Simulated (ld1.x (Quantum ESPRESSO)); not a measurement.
**Pseudopotential generation for germanium: ultrasoft, PBE**

Task: generate the file, and judge it by its errors in other configurations, its logarithmic derivatives, its ghosts and its cutoff.

Program: ld1.x (Quantum ESPRESSO) 7.5. Reference atom: PBE, scalar-relativistic, spherical and spin-unpolarised. All values are calculated.

## (1) Settings

The settings as typed:

```
element                 : germanium (Ge, Z = 32)
type                    : ultrasoft
frozen core             : [Ar]
valence charge          : 14
reference configuration : 3d10 4s2 4p2
partial waves           : 4s (bound): rcut 1.50, rcutus 1.90 bohr; 4s channel at -0.25 Ry: rcut 1.50, rcutus 1.90 bohr; 4p (bound): rcut 1.80, rcutus 2.45 bohr; 4p channel at 0.05 Ry: rcut 1.80, rcutus 2.45 bohr; 3d (bound): rcut 1.05, rcutus 1.20 bohr; 3d channel at 2.75 Ry: rcut 1.05, rcutus 1.20 bohr
local potential         : all-electron potential smoothed inside 1.05 bohr (lloc = -1)
core correction         : a·sin(br)/r model core inside 0.90 bohr
augmentation charge     : PSQ, radius 0.75 bohr
```

The nodes and maxima of the atom's own shells, from an earlier all-electron run, set the scale for the radii.

All-electron outer shells of the reference configuration (PBE, scalar-relativistic, ld1.x):

```
shell  level (eV)  outermost node (bohr)  outermost maximum (bohr)
   3s     -168.49                   0.26                      0.54
   3p     -115.62                   0.23                      0.54
   3d      -29.31                      –                      0.50
   4s      -11.73                   0.77                      1.75
   4p       -3.90                   0.82                      2.22
```

## (2) Generation

The input, Ge.in:

```
 &input
   title='Ge', zed=32., rel=1, dft='PBE', iswitch=3,
   config='[Ar] 3d10 4s2 4p2',
   nld=3, rlderiv=2.65, eminld=-4.0, emaxld=5.0, deld=0.02
 /
 &inputp
   pseudotype=3, tm=.true., lloc=-1, rcloc=1.05,
   nlcc=.true., rcore=0.90,
   which_augfun='PSQ', rmatch_augfun=0.75,
   file_pseudopw='Ge.UPF', file_wfcaegen='ae.wfc', file_wfcncgen='nc.wfc', file_beta='beta', file_chi='chi', file_wfcusgen='us.wfc'
 /
6
4S  1  0   2.00   0.00  1.50  1.90  0.0
4S  1  0   0.00  -0.25  1.50  1.90  0.0
4P  2  1   2.00   0.00  1.80  2.45  0.0
4P  2  1   0.00   0.05  1.80  2.45  0.0
3D  3  2  10.00   0.00  1.05  1.20  0.0
3D  3  2   0.00   2.75  1.05  1.20  0.0
 &test
   configts(1)='3d10 4s2 4p2'
 /
```

Command:

```sh
$ ld1.x < Ge.in > Ge.out
```

The output, Ge.out (without the banner and most projector matrices):

```text
     Program LD1 v.7.5
     --------------------------- All-electron run ----------------------------

     Ge
     scalar relativistic calculation

     atomic number is 32.00
     dft =PBE   lsd =0 sic =0 latt =0  beta=0.20 tr2=1.0E-14
     Exchange-correlation= PBE
                           (   1   4   3   4   0   0   0)
     mesh =1207 r(mesh) = 100.41023 a.u. xmin = -7.00 dx = 0.01250
     1 Ry =  13.60569312 eV, c = 137.03599908

     n l     nl                  e(Ry)          e(Ha)          e(eV)
     1 0     1S 1( 2.00)      -805.6314      -402.8157    -10961.1741
     2 0     2S 1( 2.00)      -100.8250       -50.4125     -1371.7939
     2 1     2P 1( 6.00)       -88.1036       -44.0518     -1198.7111
     3 0     3S 1( 2.00)       -12.3839        -6.1919      -168.4909
     3 1     3P 1( 6.00)        -8.4979        -4.2490      -115.6205
     3 2     3D 1(10.00)        -2.1543        -1.0772       -29.3109
     4 0     4S 1( 2.00)        -0.8622        -0.4311       -11.7311
     4 1     4P 1( 2.00)        -0.2863        -0.1431        -3.8953

     final scf error:  3.0E-15 reached in  36 iterations

     Etot =   -4197.669992 Ry,   -2098.834996 Ha,  -57112.209742 eV

     Ekin =    4273.695468 Ry,    2136.847734 Ha,   58146.589038 eV
     Encl =  -10116.689522 Ry,   -5058.344761 Ha, -137644.573051 eV
     Eh   =    1804.321722 Ry,     902.160861 Ha,   24549.047641 eV
     Exc  =    -158.997660 Ry,     -79.498830 Ha,   -2163.273369 eV

     normalization and overlap integrals

     s(1S/1S) =  1.000000  <r> =   0.0470  <r2> =    0.0030  r(max) =   0.0309
     s(2S/2S) =  1.000000  <r> =   0.2100  <r2> =    0.0520  r(max) =   0.1754
     s(2P/2P) =  1.000000  <r> =   0.1837  <r2> =    0.0414  r(max) =   0.1418
     s(3S/3S) =  1.000000  <r> =   0.6242  <r2> =    0.4495  r(max) =   0.5402
     s(3P/3P) =  1.000000  <r> =   0.6470  <r2> =    0.4929  r(max) =   0.5402
     s(3D/3D) =  1.000000  <r> =   0.7365  <r2> =    0.6969  r(max) =   0.5012
     s(4S/4S) =  1.000000  <r> =   2.1162  <r2> =    5.1841  r(max) =   1.7494
     s(4P/4P) =  1.000000  <r> =   2.8993  <r2> =   10.0650  r(max) =   2.2184

     ------------------------ End of All-electron run ------------------------

     --------------------- Generating US pseudopotential ---------------------

      Generating local potential from pseudized AE potential:
      Matching radius rcloc =   1.0500

      Local pseudo, rcloc= 1.061 Estimated cut-off energy=    21.90 Ry

      Computing core charge for nlcc:

       r > 0.90 : true rho core
       r < 0.90 : rho core = a sin(br)/r    a=  12.60  b=   2.91

      Integrated core pseudo-charge :   5.29
      Wfc-us  4S rcutus= 1.886  Estimated cut-off energy=    12.81 Ry
      Wfc-us  4S rcutus= 1.886  Estimated cut-off energy=    13.91 Ry
      Wfc-us  4P rcutus= 2.421  Estimated cut-off energy=    12.94 Ry
      Wfc-us  4P rcutus= 2.421  Estimated cut-off energy=    13.66 Ry
      Wfc-us  3D rcutus= 1.202  Estimated cut-off energy=    81.59 Ry
      Wfc-us  3D rcutus= 1.202  Estimated cut-off energy=   148.92 Ry

     Q pseudized with Bessel functions
     Expected ecutrho=     684.5402 due to l1=  2   l2=  2

     ------------------- End of pseudopotential generation -------------------

     [... the all-electron block is printed once more ...]


     Computing logarithmic derivative in   2.65922
     Computing logarithmic derivative in   2.65922
     Computing the partial wave expansion
     R is outside the sphere for l=    0 j= 0.00
     R is outside the sphere for l=    0 j= 0.00
     R is outside the sphere for l=    1 j= 0.00
     R is outside the sphere for l=    1 j= 0.00
     R is outside the sphere for l=    2 j= 0.00
     R is outside the sphere for l=    2 j= 0.00

     ---------------------- Testing the pseudopotential ----------------------

     Ge
     scalar relativistic calculation

     atomic number is 32.00   valence charge is 14.00
     dft =PBE   lsd =0 sic =0 latt =0  beta=0.20 tr2=1.0E-14
     mesh =1207 r(mesh) = 100.41023 xmin = -7.00 dx = 0.01250

     n l     nl             e AE (Ry)        e PS (Ry)    De AE-PS (Ry)
     3 2     3D   1(10.00)       -2.15431       -2.15432        0.00001
     1 0     4S   1( 2.00)       -0.86222       -0.86222        0.00000
     2 1     4P   1( 2.00)       -0.28630       -0.28630        0.00000

     eps = 1.9E-17  iter =  6

     Etot =   -4197.669992 Ry,   -2098.834996 Ha,  -57112.209742 eV
     Etotps =  -198.981093 Ry,     -99.490546 Ha,   -2707.275687 eV

     Ekin =      63.456219 Ry,      31.728109 Ha,     863.365840 eV
     Encl =    -476.134627 Ry,    -238.067314 Ha,   -6478.141621 eV
     Ehrt =     170.599812 Ry,      85.299906 Ha,    2321.128682 eV
     Ecxc =     -38.338863 Ry,     -19.169432 Ha,    -521.626806 eV
     (Ecc =      -9.079857 Ry,      -4.539929 Ha,    -123.537748 eV)
     Epseu=      81.436367 Ry,      40.718183 Ha,    1107.998217 eV

     ---------------------- End of pseudopotential test ----------------------
```

It took 1.8 s on 1 thread of Neoverse-V1, shared host. This counts the later configuration tests of the new file too.

Partial waves on a coarse radial grid (AE all-electron, PS pseudo):

| r (bohr) | 3d AE | 3d PS | 4s AE | 4s PS |
| --- | --- | --- | --- | --- |
| 0.123 | 0.2522 | 0.0118 | 0.2021 | 0.0826 |
| 0.245 | 0.7437 | 0.0846 | 0.0127 | 0.1636 |
| 0.368 | 1.0558 | 0.2436 | -0.2768 | 0.2436 |
| 0.490 | 1.1514 | 0.4573 | -0.3437 | 0.3204 |
| 0.613 | 1.1125 | 0.6633 | -0.2368 | 0.3943 |
| 0.735 | 1.0114 | 0.7930 | -0.0534 | 0.4633 |
| 0.858 | 0.8887 | 0.8183 | 0.1450 | 0.5276 |
| 0.980 | 0.7671 | 0.7562 | 0.3230 | 0.5852 |
| 1.103 | 0.6537 | 0.6537 | 0.4708 | 0.6362 |
| 1.225 | 0.5538 | 0.5538 | 0.5831 | 0.6790 |
| 1.348 | 0.4665 | 0.4665 | 0.6642 | 0.7135 |
| 1.470 | 0.3923 | 0.3923 | 0.7169 | 0.7386 |
| 1.593 | 0.3289 | 0.3289 | 0.7468 | 0.7540 |
| 1.715 | 0.2758 | 0.2758 | 0.7579 | 0.7593 |
| 1.838 | 0.2308 | 0.2308 | 0.7543 | 0.7543 |
| 1.960 | 0.1932 | 0.1932 | 0.7393 | 0.7393 |
| 2.083 | 0.1615 | 0.1615 | 0.7156 | 0.7156 |
| 2.205 | 0.1351 | 0.1351 | 0.6859 | 0.6859 |
| 2.328 | 0.1127 | 0.1127 | 0.6519 | 0.6519 |
| 2.450 | 0.0942 | 0.0942 | 0.6154 | 0.6154 |
| 2.573 | 0.0786 | 0.0786 | 0.5773 | 0.5773 |
| 2.695 | 0.0657 | 0.0657 | 0.5392 | 0.5392 |
| 2.818 | 0.0548 | 0.0548 | 0.5011 | 0.5011 |
| 2.940 | 0.0457 | 0.0457 | 0.4642 | 0.4642 |
| 3.063 | 0.0381 | 0.0381 | 0.4283 | 0.4283 |
| 3.185 | 0.0318 | 0.0318 | 0.3944 | 0.3944 |

[end of part 1 of 2]
